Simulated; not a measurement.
This script drives the program through its Python package.

`opt_c2h7clsi2.py`
```python
import itertools
import logging
import sys

import dft as az
from ase import Atoms
from ase.data import atomic_numbers, covalent_radii
import numpy as np

logging.basicConfig(stream=sys.stdout, format="%(name)s: %(message)s")
logger = logging.getLogger("dft_job")
logger.setLevel(logging.INFO)

atoms = Atoms(["C", "C", "Si", "Si", "Cl", "H", "H", "H", "H", "H", "H", "H"], positions=[
    (-1.6739, -1.7347, 0.1085),
    (-0.9463, -0.7232, 0.5935),
    (0.7404, -0.3284, 0.0599),
    (1.0783, 1.871, -0.5839),
    (1.8488, -0.7378, 1.7555),
    (-1.394, -2.3446, -0.6949),
    (-2.6991, -1.8423, 0.4888),
    (-1.2836, -0.0727, 1.3863),
    (1.2354, -1.2664, -0.9315),
    (2.4244, 2.1865, -0.8745),
    (0.1843, 2.1386, -1.7779),
    (0.5624, 2.7988, 0.5042),
])
mol = az.Crystal.molecule_from_ase(atoms)

job = (
    mol.calculation()
    .basis(gaussian="def2-SVP")
    .functional("b3lyp")
)
symbols = [site.symbol for site in mol.cartesian_sites]
start = np.array([site.position_ang for site in mol.cartesian_sites], dtype=float)
def progress(event):
    if event["event"] == "relax_step":
        row = event["data"]
        logger.info(f"step {row['step']:3d}  E = {row['lagrangian_ev']:.6f} eV  largest force component {row['allowed_force_max_ev_ang']:.4f} eV/A")


r = job.relax(force_tolerance=0.01).session().plan().execute(on_event=progress).report
end = np.array(r["positions_ang"])

for key in ("converged", "free_energy_ev", "reference_energy_ev", "n_frozen", "n_occupied", "n_virtual"):
    logger.info(f"{key:22s} {r[key]}")

radius = [covalent_radii[atomic_numbers[s]] for s in symbols]
span = lambda where, i, j: np.linalg.norm(where[i] - where[j])
bonded = [(i, j) for i, j in itertools.combinations(range(len(symbols)), 2) if min(span(start, i, j), span(end, i, j)) < 1.2 * (radius[i] + radius[j])]
logger.info("pair        before    after (A)")
for i, j in bonded:
    print(f"{symbols[i]}{i}-{symbols[j]}{j}".ljust(10), f"{span(start, i, j):8.4f} {span(end, i, j):8.4f}")

charges = r["charge_distribution"]
dipole = np.array(charges["dipole_moment_e_ang"]) * 4.803205
logger.info("dipole (D): {:.3f} {:.3f} {:.3f}, length {:.3f}".format(*dipole, np.linalg.norm(dipole)))
logger.info("atom  Mulliken   Lowdin")
for symbol, m, l in zip(symbols, charges["mulliken_charges_e"], charges["lowdin_charges_e"]):
    logger.info(f"{symbol:4s} {m:9.3f} {l:8.3f}")
with open("c2h7clsi2_opt.xyz", "w") as handle:
    handle.write(f"{len(symbols)}\nrelaxed C2H7ClSi2\n")
    handle.writelines(f"{s:2s} {x:11.6f} {y:11.6f} {z:11.6f}\n" for s, (x, y, z) in zip(symbols, end))
```

It is started by `python opt_c2h7clsi2.py`. Estimate its wall time and peak memory on 1 thread of Arm Neoverse V2, with other jobs on the host.

It took about 56 s, with a peak of 0.35 GiB, for 1 run of the engine.

`python opt_c2h7clsi2.py` gives:
```text
dft_job: step   1  E = -30457.368723 eV  largest force component 2.1481 eV/A
dft_job: step   2  E = -30457.432417 eV  largest force component 1.7600 eV/A
dft_job: step   3  E = -30457.624574 eV  largest force component 0.6512 eV/A
dft_job: step   4  E = -30457.644735 eV  largest force component 0.8631 eV/A
dft_job: step   5  E = -30457.667971 eV  largest force component 0.6374 eV/A
dft_job: step   6  E = -30457.682557 eV  largest force component 0.1979 eV/A
dft_job: step   7  E = -30457.698943 eV  largest force component 0.0457 eV/A
dft_job: step   8  E = -30457.699677 eV  largest force component 0.0087 eV/A
dft_job: converged              True
dft_job: free_energy_ev         -30457.699966136657
dft_job: reference_energy_ev    -30457.699966136657
dft_job: n_frozen               0
dft_job: n_occupied             [32, 32]
dft_job: n_virtual              [85, 85]
dft_job: pair        before    after (A)
C0-C1        1.3371   1.3414
C0-H5        1.0468   1.0962
C0-H6        1.0987   1.0964
C1-Si2       1.8126   1.8695
C1-H7        1.0796   1.0984
Si2-Si3      2.3165   2.3570
Si2-Cl4      2.0667   2.1021
Si2-H8       1.4518   1.4915
Si3-H9       1.4128   1.4922
Si3-H10      1.5154   1.4945
Si3-H11      1.5202   1.4931
dft_job: dipole (D): -1.674 -0.145 -0.934, length 1.923
dft_job: atom  Mulliken   Lowdin
dft_job: C       -0.016    0.034
dft_job: C       -0.206   -0.157
dft_job: Si       0.459    0.144
dft_job: Si       0.229    0.210
dft_job: Cl      -0.273    0.041
dft_job: H        0.037    0.006
dft_job: H        0.038    0.005
dft_job: H        0.037    0.017
dft_job: H       -0.086   -0.084
dft_job: H       -0.068   -0.070
dft_job: H       -0.079   -0.075
dft_job: H       -0.073   -0.070
```

`c2h7clsi2_opt.xyz`, as written:
```text
12
relaxed C2H7ClSi2
C    -1.732221   -1.678750    0.079002
C    -0.973652   -0.738535    0.661928
Si    0.775971   -0.355754    0.126032
Si    1.031412    1.878351   -0.580469
Cl    2.085844   -0.614532    1.749693
H    -1.354402   -2.307697   -0.735459
H    -2.766744   -1.866780    0.389730
H    -1.408457   -0.146109    1.478250
H     1.169800   -1.318554   -0.942871
H     2.464940    2.165374   -0.879280
H     0.219555    2.127756   -1.810249
H     0.565054    2.800031    0.497692
```

Notes:
- Total energies depend on the basis set; only differences at equal settings carry meaning.
- The end point is the stationary point reached from this start; no frequency run checks that it is a minimum, and the basis set is modest.
- The Löwdin charges here are taken after orthogonalising the functions within each atom; they differ from plain Löwdin charges, and their signs can be unphysical.
- b3lyp holds the VWN-RPA fit, as in Gaussian; the form of ORCA and Turbomole is b3lyp5.

(Lines on the test bed's own set-up are left out of the output.)
